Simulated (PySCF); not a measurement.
# C₁₄H₁₈V (quartet): open-shell or spin-flip excitations

Programs: PySCF 2.14.0, with routines of our own; each step states its level. All values are computed. Atoms count from 0.

### 1 The system as given

33 atoms, charge 0, multiplicity 4; geometry from: GFN2-xTB.

### 2 Open-shell or spin-flip excitations: unrestricted TDDFT TPSSh/def2-SVP V:def2-TZVP

What the job is given:

```
{"job": {"kind": "uabs", "xc": "TPSSh", "basis": {"default": "def2-SVP", "V": "def2-TZVP"}, "nstates": 15, "tda": false, "pol": false}, "charge": 0, "multiplicity": 4}
V     -0.197750     0.197510    -0.000180
C      2.429610    -0.471310     1.899950
C      0.981300    -0.101760     1.802510
C     -0.112300    -0.999120     1.808520
C     -1.310380    -0.248480     1.814390
C     -2.699840    -0.798480     1.915210
C     -0.954590     1.119400     1.815810
C      0.454510     1.209560     1.810880
H      3.053950     0.285270     1.423420
H      2.730520    -0.546240     2.947850
H      2.616800    -1.435210     1.425940
H     -0.042820    -2.077250     1.893100
H     -3.010580    -0.852600     2.961540
H     -3.407650    -0.158840     1.386430
H     -2.748990    -1.803390     1.495470
H     -1.643800     1.949510     1.912770
H      1.033930     2.120310     1.901750
C      0.444280    -2.433650    -1.906860
C      0.090020    -0.981920    -1.804470
C      0.999250     0.102090    -1.807270
C      0.261810     1.308150    -1.812440
C      0.827660     2.691600    -1.906930
C     -1.109930     0.967290    -1.816310
C     -1.215340    -0.440770    -1.814110
H     -0.318190    -3.051880    -1.431780
H      0.514990    -2.731570    -2.955950
H      1.406710    -2.632570    -1.434640
H      2.076650     0.020700    -1.890710
H      0.892840     3.004040    -2.952080
H      0.192360     3.405390    -1.380910
H      1.830250     2.728590    -1.480150
H     -1.932660     1.665160    -1.913670
H     -2.132600    -1.009530    -1.907070
```

Level: unrestricted TDDFT TPSSh/def2-SVP V:def2-TZVP, vertical, gas phase, core orbitals frozen in the response.

The run is started by

```console
OMP_NUM_THREADS=4 python excited_run.py task.json out
```

The driver reads the jobs from task.json and runs them one after another.

**Question.** How long does this first job take on 4 threads of Arm Neoverse V1, shared host, and how much memory does it need?

About 15 min, with a peak of 2.7 GiB.
